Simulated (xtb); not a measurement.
# triplet CH4BrGa: levels of theory compared

Aim: a comparison of 3 runs (GFN2-xTB, GFN0-xTB, GFN1-xTB) of triplet CH4BrGa. 

Program for the calculation: xtb 6.7.1.

6 further runs of the same task are left out: 6 set aside as unsound or not needed.

## (1) The structure to begin with

CH4BrGa has 7 atoms, charge 0, and is taken as a triplet. SMILES of the parent species: `[CH3][GaH][Br]`. The shape comes from GFN2-xTB, which is rough for such elements, and wasn't checked as a minimum. That shape belongs to the parent species and isn't relaxed for this state.

Bond lengths: C1–Ga2 2.025 Å, Ga2–Br3 2.287 Å, C1–H4 1.093 Å, C1–H5 1.096 Å, C1–H6 1.092 Å, Ga2–H7 1.572 Å. Angles: C1–Ga2–Br3 119.1°, C1–Ga2–H7 129.6°, Br3–Ga2–H7 111.3°, Ga2–C1–H4 111.7°, Ga2–C1–H5 108.2°, Ga2–C1–H6 111.7°, H4–C1–H5 108.8°, H4–C1–H6 107.8°, H5–C1–H6 108.6°.

## (2) Energy and forces at GFN2-xTB (run 1)

File coord:

```
$coord angs
    -0.8036700     0.5692300    -0.2353400  C
     0.9157800    -0.4600700     0.0582000  Ga
     1.0115600    -2.0090800     1.7380100  Br
    -0.6454200     1.6480300    -0.1667100  H
    -1.5202800     0.2680400     0.5377400  H
    -1.2385000     0.3579900    -1.2147900  H
     2.2805300    -0.3741300    -0.7171100  H
$end
```

Command:

```
xtb coord --uhf 2 --grad --gfn2 --json > coord.out
```

What it wrote:

```text
* xtb version 6.7.1
[...]
          :  # basis functions                  28          :
[...]
          :  # electrons                        18          :
[...]
          :  Hamiltonian                  GFN2-xTB          :
[...]
          :  net charge                          0          :
          :  unpaired electrons                  2          :
[...]
   *** convergence criteria satisfied after 21 iterations ***
[...]
         ::                     SUMMARY                     ::
         :::::::::::::::::::::::::::::::::::::::::::::::::::::
         :: total energy              -9.325155923421 Eh    ::
         :: gradient norm              0.093758993546 Eh/a0 ::
         :: HOMO-LUMO gap              1.857891093733 eV    ::
         ::.................................................::
         :: SCC energy                -9.387619928066 Eh    ::
         :: -> isotropic ES            0.004735834569 Eh    ::
         :: -> anisotropic ES         -0.000699072699 Eh    ::
         :: -> anisotropic XC         -0.012552318615 Eh    ::
         :: -> dispersion             -0.003311593975 Eh    ::
         :: repulsion energy           0.062464004646 Eh    ::
         :: add. restraining           0.000000000000 Eh    ::
         :: total charge              -0.000000000000 e     ::
         :::::::::::::::::::::::::::::::::::::::::::::::::::::
[...]
        10        1.0000           -0.2499087              -6.8004 (HOMO)
        11                         -0.1816324              -4.9425 (LUMO)
[...]
     #   Z          covCN         q      C6AA      α(0)
     1   6 C        3.628    -0.123    23.329     6.957
     2  31 Ga       2.572     0.026   218.122    33.120
     3  35 Br       0.817    -0.093   187.269    22.063
     4   1 H        0.924     0.073     2.057     2.243
     5   1 H        0.924     0.079     1.987     2.204
     6   1 H        0.924     0.073     2.058     2.243
     7   1 H        0.899    -0.034     3.737     3.025
[...]
     #   Z sym  total        # sym  WBO       # sym  WBO       # sym  WBO
 ---------------------------------------------------------------------------
     1   6 C    3.652 --     5 H    0.934     4 H    0.932     6 H    0.931
                             2 Ga   0.668     3 Br   0.161
     2  31 Ga   2.741 --     3 Br   1.217     7 H    0.687     1 C    0.668
     3  35 Br   1.536 --     2 Ga   1.217     1 C    0.161     7 H    0.150
     4   1 H    0.994 --     1 C    0.932
     5   1 H    0.993 --     1 C    0.934
     6   1 H    0.994 --     1 C    0.931
     7   1 H    0.870 --     2 Ga   0.687     3 Br   0.150
 ---------------------------------------------------------------------------
[...]
molecular dipole:
                 x           y           z       tot (Debye)
 q only:       -0.580       0.537      -0.309
   full:       -0.764       1.596      -1.411       5.752
molecular quadrupole (traceless):
[...]
          | TOTAL ENERGY               -9.325155923421 Eh   |
          | GRADIENT NORM               0.093758993546 Eh/α |
          | HOMO-LUMO GAP               1.857891093733 eV   |
           -------------------------------------------------
[...]
```

Standard error:

```text
normal termination of xtb
```

Wall time 0.046 s (1 thread of Intel Xeon Platinum 8488C (Sapphire Rapids), shared host).

## (3) Energy and gradient at GFN0-xTB (run 2)

File .CHRG:

```
0
```

File .UHF:

```
2
```

File start.xyz:

```xyz
7

C     -0.803670     0.569230    -0.235340
Ga     0.915780    -0.460070     0.058200
Br     1.011560    -2.009080     1.738010
H     -0.645420     1.648030    -0.166710
H     -1.520280     0.268040     0.537740
H     -1.238500     0.357990    -1.214790
H      2.280530    -0.374130    -0.717110
```

Command:

```
xtb start.xyz --gfn 0 --grad -P 1 > out.txt
```

What it wrote:

```text
* xtb version 6.7.1
[...]
          :  # basis functions                  32          :
[...]
          :  # electrons                        18          :
[...]
 Zeroth order Hamiltonian       ...        0 min,  0.000 sec ( 11.180%)
[...]
         ::                     SUMMARY                     ::
         :::::::::::::::::::::::::::::::::::::::::::::::::::::
         :: total energy              -9.074093352756 Eh    ::
         :: gradient norm              0.091473095796 Eh/a0 ::
         :: HOMO-LUMO gap              2.070567811897 eV    ::
         ::.................................................::
         :: H0 energy                 -9.072563424519 Eh    ::
         :: repulsion energy           0.064743026656 Eh    ::
         :: electrostat energy        -0.064973504354 Eh    ::
         :: -> Gsolv                   0.000000000000 Eh    ::
         ::    -> Gsasa                0.000000000000 Eh    ::
         ::    -> Gshift               0.000000000000 Eh    ::
         :: dispersion energy         -0.001299450540 Eh    ::
         :: short-range corr.          0.000000000000 Eh    ::
         :: add. restraining           0.000000000000 Eh    ::
         :: total charge              -0.000000000000 e     ::
         :::::::::::::::::::::::::::::::::::::::::::::::::::::
[...]
        10        1.0000           -0.2374674              -6.4618 (HOMO)
        11                         -0.1613754              -4.3912 (LUMO)
[...]
     #   Z          covCN         q      C6AA      α(0)
     1   6 C        3.628    -0.541    37.801     8.949
     2  31 Ga       2.572     0.546   239.331    33.878
     3  35 Br       0.817    -0.348   190.089    22.243
     4   1 H        0.924     0.130     1.537     1.939
     5   1 H        0.924     0.145     1.429     1.870
     6   1 H        0.924     0.130     1.533     1.936
     7   1 H        0.899    -0.061     4.380     3.275
[...]
     #   Z sym  total        # sym  WBO       # sym  WBO       # sym  WBO
 ---------------------------------------------------------------------------
     1   6 C    3.569 --     5 H    0.955     4 H    0.951     6 H    0.951
                             2 Ga   0.449     3 Br   0.253
     2  31 Ga   2.327 --     3 Br   0.951     7 H    0.817     1 C    0.449
     3  35 Br   1.256 --     2 Ga   0.951     1 C    0.253
     4   1 H    0.998 --     1 C    0.951
     5   1 H    0.985 --     1 C    0.955
     6   1 H    0.998 --     1 C    0.951
     7   1 H    0.877 --     2 Ga   0.817
 ---------------------------------------------------------------------------
[...]
          | TOTAL ENERGY               -9.074093352756 Eh   |
          | GRADIENT NORM               0.091473095796 Eh/α |
          | HOMO-LUMO GAP               2.070567811897 eV   |
           -------------------------------------------------
[...]
```

Standard error:

```text
normal termination of xtb
```

It took 0.039 s on 1 thread of Intel Xeon Platinum 8488C (Sapphire Rapids), shared host.

## (4) Energy and gradient at GFN1-xTB (run 3)

File geom.xyz:

```xyz
7
CH4BrGa
C     -0.803670     0.569230    -0.235340
Ga     0.915780    -0.460070     0.058200
Br     1.011560    -2.009080     1.738010
H     -0.645420     1.648030    -0.166710
H     -1.520280     0.268040     0.537740
H     -1.238500     0.357990    -1.214790
H      2.280530    -0.374130    -0.717110
```

Command:

```
xtb geom.xyz -u 2 --gfn 1 --grad | tee out.txt
```

What it wrote:

```text
* xtb version 6.7.1
[...]
          :  # basis functions                  32          :
[...]
          :  # electrons                        18          :
[...]
          :  Hamiltonian                  GFN1-xTB          :
[...]
          :  net charge                          0          :
          :  unpaired electrons                  2          :
[...]
   *** convergence criteria satisfied after 14 iterations ***
[...]
         ::                     SUMMARY                     ::
         :::::::::::::::::::::::::::::::::::::::::::::::::::::
         :: total energy              -9.308343900889 Eh    ::
         :: gradient norm              0.113456908620 Eh/a0 ::
         :: HOMO-LUMO gap              0.895114482645 eV    ::
         ::.................................................::
         :: SCC energy                -9.380332546496 Eh    ::
         :: -> electrostatic           0.002440545537 Eh    ::
         :: repulsion energy           0.073786168590 Eh    ::
         :: dispersion energy         -0.001797522984 Eh    ::
         :: halogen bond corr.         0.000000000000 Eh    ::
         :: add. restraining           0.000000000000 Eh    ::
         :: total charge               0.000000000000 e     ::
         :::::::::::::::::::::::::::::::::::::::::::::::::::::
[...]
        10        1.0000           -0.2062280              -5.6117 (HOMO)
        11                         -0.1733331              -4.7166 (LUMO)
[...]
     #   Z sym  total        # sym  WBO       # sym  WBO       # sym  WBO
 ---------------------------------------------------------------------------
     1   6 C    3.679 --     5 H    0.952     4 H    0.947     6 H    0.947
                             2 Ga   0.558     3 Br   0.252
     2  31 Ga   2.870 --     3 Br   1.410     7 H    0.735     1 C    0.558
     3  35 Br   1.874 --     2 Ga   1.410     1 C    0.252     7 H    0.170
     4   1 H    1.036 --     1 C    0.947
     5   1 H    1.014 --     1 C    0.952
     6   1 H    1.036 --     1 C    0.947
     7   1 H    0.940 --     2 Ga   0.735     3 Br   0.170
 ---------------------------------------------------------------------------
[...]
          | TOTAL ENERGY               -9.308343900889 Eh   |
          | GRADIENT NORM               0.113456908620 Eh/α |
          | HOMO-LUMO GAP               0.895114482645 eV   |
           -------------------------------------------------
[...]
```

Standard error:

```text
normal termination of xtb
```

It took 0.034 s on 1 thread of Intel Xeon Platinum 8488C (Sapphire Rapids), shared host.

## (5) Overview of the runs

| run | level | energy (Eh) | dipole moment (D) | HOMO energy (eV) | LUMO energy (eV) | wall time |
| --- | --- | --- | --- | --- | --- | --- |
| 1 | GFN2-xTB | -9.325156 | 5.75 | -6.80 | -4.94 | 0.046 s |
| 2 | GFN0-xTB | -9.074093 | 3.71 | -6.46 | -4.39 | 0.039 s |
| 3 | GFN1-xTB | -9.308344 | 3.84 | -5.61 | -4.72 | 0.034 s |

## (6) Outcome

```
                          quantity         value
               run 3: total energy   -9.30834 Eh
              run 3: dipole moment        3.84 D
run 3: HOMO energy (partly filled)      -5.61 eV
                run 3: LUMO energy      -4.72 eV
          run 3: dispersion energy  -4.72 kJ/mol
   run 3: largest force on an atom    4.233 eV/Å
```

**Reading.** The dipole moment (its size) runs from 3.71 D (GFN0-xTB) to 5.75 D (GFN2-xTB). Force-field and semi-empirical energies have zeros of their own, so their totals don't compare. All runs together took 0.12 s, the longest 0.046 s.
